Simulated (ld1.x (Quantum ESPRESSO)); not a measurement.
# La: generating and testing an ultrasoft potential

Aim: build the potential from the settings below, then test how well it stands in for the atom: other configurations, scattering, ghost states and the plane-wave cutoff that it needs.

Method: ld1.x (Quantum ESPRESSO) 7.5, PBEsol, scalar-relativistic.

## Step 1: Settings

The settings as typed:

```json
{
 "element": "lanthanum (La, Z = 57)",
 "type": "ultrasoft",
 "frozen core": "[Kr] 4d10",
 "valence charge": "11",
 "reference configuration": "4f0 5s2 5p6 5d1 6s2 6p0",
 "partial waves": "5s (bound): rcut 2.70, rcutus 2.85 bohr; 6s (bound): rcut 2.70, rcutus 2.85 bohr; 5p (bound): rcut 2.35, rcutus 2.75 bohr; 6p (bound, empty): rcut 2.35, rcutus 2.75 bohr; 5d (bound): rcut 3.45, rcutus 4.00 bohr; 5d channel at 0.5 Ry: rcut 3.45, rcutus 4.00 bohr; 4f (bound, empty): rcut 1.40, rcutus 1.80 bohr; 4f channel at 1.2 Ry: rcut 1.40, rcutus 1.80 bohr",
 "local potential": "all-electron potential smoothed inside 1.45 bohr (lloc = -2)",
 "core correction": "not asked for",
 "augmentation charge": "PSQ, inside the norm-conserving radii"
}
```

The nodes and maxima of the atom's own shells, from an earlier all-electron run, set the scale for the radii.

All-electron outer shells of the reference configuration (PBEsol, scalar-relativistic, ld1.x):

```tsv
shell	level (eV)	outermost node (bohr)	outermost maximum (bohr)
4p	-199.76	0.34	0.63
4d	-103.77	0.32	0.68
5s	-38.95	0.77	1.41
5p	-22.40	0.83	1.58
4f	-4.39	–	0.75
6s	-3.70	1.86	3.79
5d	-3.10	0.95	2.21
6p	-1.34	2.21	4.93
```

## Step 2: Generation

La.in

```
 &input
   title='La', zed=57., rel=1, dft='PBESOL', iswitch=3,
   config='[Xe] 4f0 5d1 6s2 6p0',
   nld=4, rlderiv=4.35, eminld=-5.0, emaxld=5.0, deld=0.02
 /
 &inputp
   pseudotype=3, tm=.true., lloc=-2, rcloc=1.45,
   nlcc=.false.,
   which_augfun='PSQ', rmatch_augfun_nc=.true.,
   file_pseudopw='La.UPF', file_wfcaegen='ae.wfc', file_wfcncgen='nc.wfc', file_beta='beta', file_chi='chi', file_wfcusgen='us.wfc'
 /
8
5S  1  0   2.00   0.00  2.70  2.85  0.0
6S  2  0   2.00   0.00  2.70  2.85  0.0
5P  2  1   6.00   0.00  2.35  2.75  0.0
6P  3  1   0.00   0.00  2.35  2.75  0.0
5D  3  2   1.00   0.00  3.45  4.00  0.0
5D  3  2   0.00   0.50  3.45  4.00  0.0
4F  4  3   0.00   0.00  1.40  1.80  0.0
4F  4  3   0.00   1.20  1.40  1.80  0.0
 &test
   configts(1)='4f0 5s2 5p6 5d1 6s2 6p0'
 /
```

Run with:

```sh
$ ld1.x < La.in > La.out
```

What the program wrote to La.out (without the banner and most projector matrices):

```text
     Program LD1 v.7.5
     --------------------------- All-electron run ----------------------------

     La
     scalar relativistic calculation

     atomic number is 57.00
     dft =PBESOL   lsd =0 sic =0 latt =0  beta=0.20 tr2=1.0E-14
     Exchange-correlation= PBESOL
                           (   1   4  10   8   0   0   0)
     mesh =1253 r(mesh) = 100.17801 a.u. xmin = -7.00 dx = 0.01250
     1 Ry =  13.60569312 eV, c = 137.03599908

     n l     nl                  e(Ry)          e(Ha)          e(eV)
     1 0     1S 1( 2.00)     -2846.9423     -1423.4712    -38734.6234
     2 0     2S 1( 2.00)      -453.2279      -226.6139     -6166.4793
     2 1     2P 1( 6.00)      -406.2622      -203.1311     -5527.4788
     3 0     3S 1( 2.00)       -96.9247       -48.4623     -1318.7272
     3 1     3P 1( 6.00)       -81.9297       -40.9648     -1114.7100
     4 0     4S 1( 2.00)       -19.5594        -9.7797      -266.1198
     4 1     4P 1( 6.00)       -14.6824        -7.3412      -199.7636
     3 2     3D 1(10.00)       -60.3741       -30.1871      -821.4321
     5 0     5S 1( 2.00)        -2.8626        -1.4313       -38.9478
     5 1     5P 1( 6.00)        -1.6463        -0.8232       -22.3991
     4 2     4D 1(10.00)        -7.6270        -3.8135      -103.7703
     4 3     4F 1( 0.00)        -0.3226        -0.1613        -4.3886
     5 2     5D 1( 1.00)        -0.2280        -0.1140        -3.1025
     6 0     6S 1( 2.00)        -0.2723        -0.1362        -3.7049
     6 1     6P 1( 0.00)        -0.0984        -0.0492        -1.3385

     final scf error:  5.7E-15 reached in  24 iterations

     Etot =  -16980.012292 Ry,   -8490.006146 Ha, -231024.836475 eV

     Ekin =   17960.356227 Ry,    8980.178114 Ha,  244363.095209 eV
     Encl =  -41099.905575 Ry,  -20549.952787 Ha, -559192.702637 eV
     Eh   =    6559.110629 Ry,    3279.555315 Ha,   89241.246379 eV
     Exc  =    -399.573574 Ry,    -199.786787 Ha,   -5436.475427 eV

     normalization and overlap integrals

     s(1S/1S) =  1.000000  <r> =   0.0251  <r2> =    0.0009  r(max) =   0.0161
     s(2S/2S) =  1.000000  <r> =   0.1075  <r2> =    0.0136  r(max) =   0.0914
     s(2P/2P) =  1.000000  <r> =   0.0943  <r2> =    0.0108  r(max) =   0.0729
     s(3S/3S) =  1.000000  <r> =   0.2853  <r2> =    0.0930  r(max) =   0.2610
     s(3P/3P) =  1.000000  <r> =   0.2833  <r2> =    0.0930  r(max) =   0.2546
     s(4S/4S) =  1.000000  <r> =   0.6544  <r2> =    0.4830  r(max) =   0.6108
     s(4P/4P) =  1.000000  <r> =   0.6933  <r2> =    0.5464  r(max) =   0.6341
     s(3D/3D) =  1.000000  <r> =   0.2600  <r2> =    0.0798  r(max) =   0.2111
     s(5S/5S) =  1.000000  <r> =   1.5559  <r2> =    2.7192  r(max) =   1.4112
     s(5P/5P) =  1.000000  <r> =   1.8038  <r2> =    3.6879  r(max) =   1.5792
     s(4D/4D) =  1.000000  <r> =   0.7679  <r2> =    0.6838  r(max) =   0.6750
     s(4F/4F) =  1.000000  <r> =   1.1800  <r2> =    1.8728  r(max) =   0.7460
     s(5D/5D) =  1.000000  <r> =   2.9998  <r2> =   10.8431  r(max) =   2.2132
     s(6S/6S) =  1.000000  <r> =   4.3979  <r2> =   21.8586  r(max) =   3.7884
     s(6P/6P) =  1.000000  <r> =   5.9146  <r2> =   40.0652  r(max) =   4.9256

     ------------------------ End of All-electron run ------------------------

     --------------------- Generating US pseudopotential ---------------------

      Generating local potential from pseudized AE potential:
      Matching radius rcloc =   1.4500
      Enforcing V''(0)=0 (lloc=-2)

      Local pseudo, rcloc= 1.465 Estimated cut-off energy=    14.47 Ry
      Wfc-us  5S rcutus= 2.878  Estimated cut-off energy=     6.94 Ry
      Wfc-us  6S rcutus= 2.878  Estimated cut-off energy=    14.13 Ry
      Wfc-us  5P rcutus= 2.737  Estimated cut-off energy=    11.36 Ry
      Wfc-us  6P rcutus= 2.737  Estimated cut-off energy=    20.77 Ry
      Wfc-us  5D rcutus= 3.983  Estimated cut-off energy=     7.37 Ry
      Wfc-us  5D rcutus= 3.983  Estimated cut-off energy=    13.47 Ry
      Wfc-us  4F rcutus= 1.790  Estimated cut-off energy=    49.57 Ry
      Wfc-us  4F rcutus= 1.790  Estimated cut-off energy=    83.75 Ry

      Problem with multipole  5  2:  5  2 l3=  4      0.0000215
      Problem with multipole  5  2:  6  2 l3=  4     -0.0000229
      Problem with multipole  6  2:  6  2 l3=  4      0.0000165

     Q pseudized with Bessel functions
     Expected ecutrho=     297.7030 due to l1=  2   l2=  3

     ------------------- End of pseudopotential generation -------------------

     [... the all-electron block is printed once more ...]


     Computing logarithmic derivative in   4.37418
     Message from routine run_pseudo:
     Warning: convergence not achieved
     Computing logarithmic derivative in   4.37418
     Computing the partial wave expansion
     R is outside the sphere for l=    0 j= 0.00
     R is outside the sphere for l=    0 j= 0.00
     R is outside the sphere for l=    1 j= 0.00
     R is outside the sphere for l=    1 j= 0.00
     R is outside the sphere for l=    2 j= 0.00
     R is outside the sphere for l=    2 j= 0.00
     R is outside the sphere for l=    3 j= 0.00
     R is outside the sphere for l=    3 j= 0.00

     ---------------------- Testing the pseudopotential ----------------------

     La
     scalar relativistic calculation

     atomic number is 57.00   valence charge is 11.00
     dft =PBESOL   lsd =0 sic =0 latt =0  beta=0.20 tr2=1.0E-14
     mesh =1253 r(mesh) = 100.17801 xmin = -7.00 dx = 0.01250

     n l     nl             e AE (Ry)        e PS (Ry)    De AE-PS (Ry)
     4 3     4F   1( 0.00)       -0.32255       -0.32254       -0.00001
     1 0     5S   1( 2.00)       -2.86261       -2.86259       -0.00002
     2 1     5P   1( 6.00)       -1.64630       -1.64628       -0.00002
     3 2     5D   1( 1.00)       -0.22803       -0.22801       -0.00001
     2 0     6S   1( 2.00)       -0.27231       -0.27230       -0.00000
     3 1     6P   1( 0.00)       -0.09838       -0.09837       -0.00001

     eps = 4.5E-12  iter =201

     Etot =  -16980.012292 Ry,   -8490.006146 Ha, -231024.836475 eV
     Etotps =   -64.102666 Ry,     -32.051333 Ha,    -872.161199 eV

     Ekin =      17.192384 Ry,       8.596192 Ha,     233.914301 eV
     Encl =    -137.089102 Ry,     -68.544551 Ha,   -1865.192251 eV
     Ehrt =      50.182461 Ry,      25.091231 Ha,     682.767165 eV
     Ecxc =      -8.048952 Ry,      -4.024476 Ha,    -109.511572 eV
     Epseu=      13.660543 Ry,       6.830272 Ha,     185.861158 eV

     ---------------------- End of pseudopotential test ----------------------
```

Run time: 2.2 s. Hardware: 1 thread of Neoverse-V1, shared host. This counts the later configuration tests of the new file too.

Partial waves on a coarse radial grid (AE all-electron, PS pseudo):

```
r (bohr)    5d AE   5d PS
   0.200   0.1596  0.0009
   0.400  -0.1567  0.0069
   0.600  -0.2743  0.0224
   0.800  -0.1513  0.0504
   1.000   0.0520  0.0919
   1.200   0.2458  0.1459
   1.400   0.3986  0.2094
   1.600   0.5058  0.2782
   1.800   0.5725  0.3469
   2.000   0.6072  0.4101
   2.200   0.6181  0.4630
   2.400   0.6125  0.5020
   2.600   0.5959  0.5254
   2.800   0.5724  0.5331
   3.000   0.5450  0.5267
   3.200   0.5157  0.5093
   3.400   0.4857  0.4844
   3.600   0.4557  0.4558
   3.800   0.4262  0.4263
   4.000   0.3975  0.3975
   4.200   0.3698  0.3698
   4.400   0.3433  0.3433
   4.600   0.3179  0.3179
   4.800   0.2939  0.2939
   5.000   0.2711  0.2711
   5.200   0.2496  0.2496
```

## Step 3: Testing the new file in other configurations

La.test.in

```
 &input
   title='La', zed=57., rel=1, dft='PBESOL', iswitch=2,
   config='[Xe] 4f0 5d1 6s2 6p0'
 /
 &test
   file_pseudo='La.UPF', nconf=8,
   configts(1)='4f0 5s2 5p6 5d1 6s2 6p0',
   configts(2)='4f0 5s2 5p6 5d1 6s1 6p0',
   configts(3)='4f0 5s2 5p6 5d1 6s0 6p0',
   configts(4)='4f0 5s2 5p6 5d0 6s0 6p0',
   configts(5)='4f0 5s2 5p6 5d0 6s2 6p0',
   configts(6)='4f0 5s2 5p6 5d2 6s0 6p0',
   configts(7)='4f0 5s2 5p6 5d1.5 6s1.5 6p0',
   configts(8)='4f0 5s2 5p6 5d1 6s0 6p1'
 /
```

Run with:

```sh
$ ld1.x < La.test.in > La.test.out
```

La.test.out, the pseudopotential blocks, each with the warnings that came before it:

```text
     Warning: convergence not achieved
     ---------------------- Testing the pseudopotential ----------------------

     La
     scalar relativistic calculation

     atomic number is 57.00   valence charge is 11.00
     dft =PBESOL   lsd =0 sic =0 latt =0  beta=0.20 tr2=1.0E-14
     mesh =1253 r(mesh) = 100.17801 xmin = -7.00 dx = 0.01250

     n l     nl             e AE (Ry)        e PS (Ry)    De AE-PS (Ry)
     4 3     4F   1( 0.00)       -0.32255       -0.32254       -0.00001
     1 0     5S   1( 2.00)       -2.86261       -2.86259       -0.00002
     2 1     5P   1( 6.00)       -1.64630       -1.64628       -0.00002
     3 2     5D   1( 1.00)       -0.22803       -0.22801       -0.00001
     2 0     6S   1( 2.00)       -0.27231       -0.27230       -0.00000
     3 1     6P   1( 0.00)       -0.09838       -0.09837       -0.00001

     eps = 4.7E-12  iter =201

     Etot =  -16980.012292 Ry,   -8490.006146 Ha, -231024.836475 eV
     Etotps =   -64.102666 Ry,     -32.051333 Ha,    -872.161199 eV

     Ekin =      17.192384 Ry,       8.596192 Ha,     233.914301 eV
     Encl =    -137.089102 Ry,     -68.544551 Ha,   -1865.192251 eV
     Ehrt =      50.182461 Ry,      25.091231 Ha,     682.767165 eV
     Ecxc =      -8.048952 Ry,      -4.024476 Ha,    -109.511572 eV
     Epseu=      13.660543 Ry,       6.830272 Ha,     185.861158 eV

     ---------------------- End of pseudopotential test ----------------------
```

7 tests gave no usable energy difference (4f0 5s2 5p6 5d1 6s1 6p0; 4f0 5s2 5p6 5d1 6s0 6p0; 4f0 5s2 5p6 5d0 6s0 6p0; 4f0 5s2 5p6 5d0 6s2 6p0; others); the test run stopped with "negative rho".

## Step 4: Scattering by logarithmic derivatives

Taken from the files of the generation run. The phase is arctan(r·u′/u) with u = r·R, unwrapped, with energies in Ry. A pole is an energy at which the radial function vanishes at the test radius. The pseudo phase is shifted by a multiple of π to meet the all-electron one at the reference energy. Levels narrower than the energy grid can be missing from the poles. Left out: p, d, where the overlap operator is not positive , so their phases aren't trusted. The last column is the largest difference on the grid between −1 and +1 Ry.

| channel | radius (bohr) | reference (Ry) | poles AE | poles PS | window around the reference with phases within 0.05 rad (Ry) | largest difference near zero (rad) |
| --- | --- | --- | --- | --- | --- | --- |
| s | 4.37 | -0.27 | -2.87, 0.41, 3.67 | -2.87, 0.40, 0.57, 3.89 | below 0.5 | 3.132 |
| f | 4.37 | -0.32 | -0.31, 1.48, 4.03 | -0.31, 1.48, 4.04 | the whole range | 0.000 |

Phases (rad) along the scan:

```
E (Ry)    s AE     s PS    f AE    f PS
 -5.00   1.463    1.463   1.471   1.471
 -4.48   1.456    1.456   1.466   1.466
 -3.96   1.448    1.448   1.459   1.459
 -3.44   1.437    1.437   1.452   1.452
 -2.92   1.415    1.415   1.442   1.442
 -2.40  -1.735   -1.735   1.430   1.430
 -1.88  -1.765   -1.765   1.414   1.414
 -1.36  -1.819   -1.819   1.391   1.391
 -0.84  -1.962   -1.962   1.352   1.352
 -0.32  -3.363   -3.363  -1.415  -1.414
  0.20  -4.626   -4.627  -2.043  -2.043
  0.72  -4.796   -7.928  -3.778  -3.778
  1.24  -4.955   -8.081  -4.621  -4.621
  1.76  -5.754   -8.685  -4.798  -4.798
  2.28  -7.539  -10.612  -5.074  -5.073
  2.80  -7.745  -10.864  -7.354  -7.351
  3.32  -7.820  -10.945  -7.739  -7.738
  3.84  -7.868  -10.992  -7.831  -7.830
  4.36  -7.913  -11.030  -7.891  -7.889
  4.88  -7.974  -11.070  -7.962  -7.958
```

## Step 5: Plane-wave convergence, by spherical Bessel functions

A separate test, outside the generator: the pseudo-atom's Hamiltonian at the reference potential is diagonalised in spherical Bessel functions j_l(qr) that vanish at 20 bohr, with q² up to the cutoff.

No cutoffs are read. The overlap operator is not positive in p, d (lowest eigenvalue -1.714), so the test is not defined there. The ghost test is not conclusive.

## Step 6: Summary of results

| quantity | value |
| --- | --- |
| cutoffs | not determined |
| bound ghosts | not determined |
| configuration tests | no usable energy difference |
| largest phase difference near zero energy, channels read | 3.132 rad |
| lowest eigenvalue of the overlap (Bessel basis) | -1.714 (d) |
| density cutoff estimated by the generator | 298 Ry |

In words: The overlap operator is not positive definite in p, d, so a plane-wave run would break down once the basis is large enough. The test run broke off, so later configurations gave nothing; no test gave an energy difference. No cutoffs are read. Ghosts could not be judged. Of the channels read, s scatters worst near zero energy, by up to 3.13 rad. A step near π is an extra or missing state, not a misfit of shape.
